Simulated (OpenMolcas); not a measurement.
# Pd³⁺ among point charges: CASSCF and CASPT2 levels and susceptibility, part 2 of 2

How does a field of 6 point charges split the states of Pd³⁺, and what χT follows?

OpenMolcas 26.06; ANO-RCC-VDZP, DKH2, active space 7 electrons in 5 orbitals (4d), orbitals: per spin and parity. Surroundings: 6 point charges of -1.7 e arranged as a tetragonal octahedron (D4h), 2.23 Å from the ion, with the axial distance 2.609 Å. The steps go on from the part before.

## 6. CASPT2: IPEA 0.25, imaginary shift 0.1 (closed shells correlated: 4s 4p)

a.inp reads:

```
>>> COPY JOB001 $Project.JobIph
&CASPT2
Multistate=10 1 2 3 4 5 6 7 8 9 10
NoMult
Frozen=8 6
IPEA=0.25
Imaginary=0.1
MaxIter=60
WThr=0.0 0.3 0.05
PrWF=0.5
NoMix
>>> COPY JOB002 $Project.JobIph
&CASPT2
Multistate=40 1 2 3 4 5 6 7 8 9 10 11 12 13 14 15 16 17 18 19 20 21 22
23 24 25 26 27 28 29 30 31 32 33 34 35 36 37 38 39 40
NoMult
Frozen=8 6
IPEA=0.25
Imaginary=0.1
MaxIter=60
WThr=0.0 0.3 0.05
PrWF=0.5
NoMix
```

Log:

```text
Orbital specifications:
      -----------------------

      Symmetry species                           1   2
                                                ag  au
      Frozen orbitals                            8   6
      Inactive orbitals                          1   3
      Active orbitals                            5   0
      Secondary orbitals                         7  13
      Deleted orbitals                           0   0
      Number of basis functions                 21  22
Type of calculation                        SS-CASPT2
      Fock operator                              state-specific
      IPEA shift                                 0.25
      Real shift                                 0.00
      Imaginary shift                            0.10
      The input orbitals will be transformed to quasi-canonical
Reference energy:       -5046.7840094085
      E2 (Non-variational):      -0.2917362557
      Shift correction:          -0.0001300805
      E2 (Variational):          -0.2918663363
      Total energy:           -5047.0758757447
      Residual norm:              0.0000001803
      Reference weight:           0.94510
      Contributions to the CASPT2 correlation energy
      Active & Virtual Only:         -0.1210841190
      One Inactive Excited:          -0.1228124806
      Two Inactive Excited:          -0.0478396562
Reference energy:       -5046.7786073039
      E2 (Non-variational):      -0.2911956278
      Shift correction:          -0.0001278890
      E2 (Variational):          -0.2913235168
      Total energy:           -5047.0699308208
      Residual norm:              0.0000001138
      Reference weight:           0.94530
      Contributions to the CASPT2 correlation energy
      Active & Virtual Only:         -0.1206030507
      One Inactive Excited:          -0.1229071441
      Two Inactive Excited:          -0.0476854330
::    CASPT2 Root  1     Total energy:  -5047.07587574
::    CASPT2 Root  2     Total energy:  -5047.06993082
::    CASPT2 Root  3     Total energy:  -5047.06993081
::    CASPT2 Root  4     Total energy:  -5047.05924815
::    CASPT2 Root  5     Total energy:  -5047.05616642
::    CASPT2 Root  6     Total energy:  -5047.05616642
::    CASPT2 Root  7     Total energy:  -5047.03912671
::    CASPT2 Root  8     Total energy:  -5047.00743161
::    CASPT2 Root  9     Total energy:  -5047.00743161
::    CASPT2 Root 10     Total energy:  -5046.98270436
Orbital specifications:
      -----------------------

      Symmetry species                           1   2
                                                ag  au
      Frozen orbitals                            8   6
      Inactive orbitals                          1   3
      Active orbitals                            5   0
      Secondary orbitals                         7  13
      Deleted orbitals                           0   0
      Number of basis functions                 21  22
Type of calculation                        SS-CASPT2
      Fock operator                              state-specific
      IPEA shift                                 0.25
      Real shift                                 0.00
      Imaginary shift                            0.10
      The input orbitals will be transformed to quasi-canonical
Reference energy:       -5046.7169672883
      E2 (Non-variational):      -0.2951588930
      Shift correction:          -0.0001265229
      E2 (Variational):          -0.2952854159
      Total energy:           -5047.0122527042
      Residual norm:              0.0000004516
      Reference weight:           0.94507
      Contributions to the CASPT2 correlation energy
      Active & Virtual Only:         -0.1214314719
      One Inactive Excited:          -0.1247167773
      Two Inactive Excited:          -0.0490106439
Reference energy:       -5046.7078877421
      E2 (Non-variational):      -0.2976634801
      Shift correction:          -0.0001308641
      E2 (Variational):          -0.2977943442
      Total energy:           -5047.0056820864
      Residual norm:              0.0000006118
      Reference weight:           0.94386
      Contributions to the CASPT2 correlation energy
      Active & Virtual Only:         -0.1215519974
      One Inactive Excited:          -0.1281032402
      Two Inactive Excited:          -0.0480082425
::    CASPT2 Root  1     Total energy:  -5047.01225270
::    CASPT2 Root  2     Total energy:  -5047.00568209
::    CASPT2 Root  3     Total energy:  -5047.00199985
::    CASPT2 Root  4     Total energy:  -5047.00199984
::    CASPT2 Root  5     Total energy:  -5046.99955721
::    CASPT2 Root  6     Total energy:  -5046.99943790
::    CASPT2 Root  7     Total energy:  -5046.99668752
::    CASPT2 Root  8     Total energy:  -5046.99668753
::    CASPT2 Root  9     Total energy:  -5046.99325491
::    CASPT2 Root 10     Total energy:  -5046.98867941
::    CASPT2 Root 11     Total energy:  -5046.98867941
::    CASPT2 Root 12     Total energy:  -5046.99186188
::    CASPT2 Root 13     Total energy:  -5046.97532676
::    CASPT2 Root 14     Total energy:  -5046.97792586
::    CASPT2 Root 15     Total energy:  -5046.97792586
::    CASPT2 Root 16     Total energy:  -5046.97096114
::    CASPT2 Root 17     Total energy:  -5046.96901644
::    CASPT2 Root 18     Total energy:  -5046.96901644
::    CASPT2 Root 19     Total energy:  -5046.96851405
::    CASPT2 Root 20     Total energy:  -5046.96747515
::    CASPT2 Root 21     Total energy:  -5046.96435974
::    CASPT2 Root 22     Total energy:  -5046.96435974
::    CASPT2 Root 23     Total energy:  -5046.96430016
::    CASPT2 Root 24     Total energy:  -5046.96299488
::    CASPT2 Root 25     Total energy:  -5046.96157998
::    CASPT2 Root 26     Total energy:  -5046.96052262
::    CASPT2 Root 27     Total energy:  -5046.96052262
::    CASPT2 Root 28     Total energy:  -5046.95529911
::    CASPT2 Root 29     Total energy:  -5046.91936320
::    CASPT2 Root 30     Total energy:  -5046.91936320
```

This run took 3.6 s in all on 1 thread, shared host.

SS-CASPT2: lowest energy less the reference's lowest, -0.2919 hartree; reference weights 0.939 to 0.946.

Spin-free states, with their symmetry labels:

| state | degeneracy | E (cm-1) | free-ion L (%) |
| --- | --- | --- | --- |
| 4A2 | 1 | 0 | F (97) |
| 4E | 2 | 1305 | F (100) |
| 4B2 | 1 | 3649 | F (100) |
| 4E | 2 | 4326 | F (98) |
| 4B1 | 1 | 8065 | F (100) |
| 2A1 | 1 | 13964 | G (64) |
| 4E | 2 | 15022 | P (98) |
| 2A2 | 1 | 15406 | G (78) |
| 2E | 2 | 16214 | G (77) |
| 2B1 | 1 | 16750 | G (81) |
| 2B2 | 1 | 16776 | G (95) |
| 2E | 2 | 17380 | G (86) |
| 2A1 | 1 | 18133 | G (98) |
| 2A2 | 1 | 18439 | P (78) |
| 2E | 2 | 19137 | H (63) |
| 4A2 | 1 | 20449 | P (97) |
| 2E | 2 | 21498 | H (57) |
| 2A2 | 1 | 22068 | H (78) |
| 2A1 | 1 | 23026 | H (72) |
| 2E | 2 | 23453 | H (65) |
| 2B1 | 1 | 23563 | H (86) |
| 2B2 | 1 | 23791 | H (76) |
| 2E | 2 | 24475 | H (51) |
| 2A1 | 1 | 24488 | D (69) |

With spin-orbit coupling:

```tsv
E (cm-1)	Degeneracy	Label	2S+1	g
0	2	E1/2	4	1.71 6.37 6.37
560	2	E3/2	4	2.01 2.01 4.37
1970	2	E1/2	4	1.97 1.97 9.32
2050	2	E3/2	4	0.77 0.77 5.61
2840	2	E1/2	4	1.33 1.33 4.54
3770	2	E3/2	4	1.03 1.03 1.58
5290	2	E1/2	4	2.18 2.90 2.90
5960	2	E1/2	4	1.56 1.56 4.93
6090	2	E3/2	4	1.61 1.61 2.22
6500	2	E1/2	4	2.04 2.80 2.80
6840	2	E3/2	4	0.93 0.93 1.85
7930	2	E3/2	4	1.21 2.50 2.50
10850	2	E1/2	4	0.09 0.09 3.33
10900	2	E3/2	4	1.00 2.26 2.26
15110	2	E1/2	2	1.42 2.08 2.08
15740	2	E1/2	4	0.33 1.51 1.51
15950	2	E3/2	4	0.57 0.57 3.69
16050	2	E3/2	4	0.20 0.20 7.57
16580	2	E1/2	2	2.72 3.36 3.36
16930	2	E3/2	2	2.31 3.38 3.38
17100	2	E1/2	4	2.04 3.59 3.59
18270	2	E3/2	2	0.94 4.00 4.00
18960	2	E1/2	2	0.87 4.35 4.35
19350	2	E1/2	2	1.18 1.18 2.83
```

Powder χT (cm³ K/mol): 2.64 at 2 K, 2.66 at 5 K, 2.69 at 10 K, 2.75 at 20 K, 2.93 at 50 K, 3.22 at 100 K, 3.51 at 150 K, 3.75 at 200 K, 3.95 at 250 K, 4.11 at 300 K.

## 7. The methods side by side

A. CASSCF
B. SS-CASPT2, IPEA 0.25, imaginary shift 0.1 (closed shells correlated: 4s 4p)

| method | ground state | first state of that spin (cm-1) | first gap with spin-orbit (cm-1) | χT at 300 K |
| --- | --- | --- | --- | --- |
| A | 4A2 | 4E 1186 | 526.3 | 4.17 |
| B | 4A2 | 4E 1305 | 555.5 | 4.11 |

## 8. Summary of results

What follows sums up all 2 parts.

| quantity | value |
| --- | --- |
| method | SS-CASPT2, IPEA 0.25, imaginary shift 0.1 (closed shells correlated: 4s 4p) |
| spin-free ground state | 4A2, 1-fold in its orbital part |
| first state of the same spin within the active space | 4E at 1300 cm⁻¹ |
| lowest level | 2-fold E1/2, g = 1.71, 6.37, 6.37 |
| next level | 555.5 cm⁻¹ |
| χT at 300 K | 4.11 cm³ K/mol |
| effective moment at 300 K | 5.73 μB |

Cost by method:

| method | time of its own steps | time with the reference |
| --- | --- | --- |
| A. CASSCF | 11 s | 11 s |
| B. SS-CASPT2, IPEA 0.25, imaginary shift 0.1, +4s 4p | 3.6 s | 15 s |

Times are of one thread on a shared host.

The spin-free ground state (4A2) comes to 97 % from free-ion F terms and keeps the highest spin of the shell. χT at 300 K is 4.11, against 1.88 cm³ K/mol for the spin alone, so orbital moment adds to it. An active space of the d shell alone favours high spin; real ions in strong fields can be low spin. The field of point charges can differ much from that of real complexes. With metal d orbitals alone active, the gaps between spin states are rough; where two lie within a few thousand cm-1, their order is open. Point charges carry no covalency, so the field is a model and not that of real ligands.
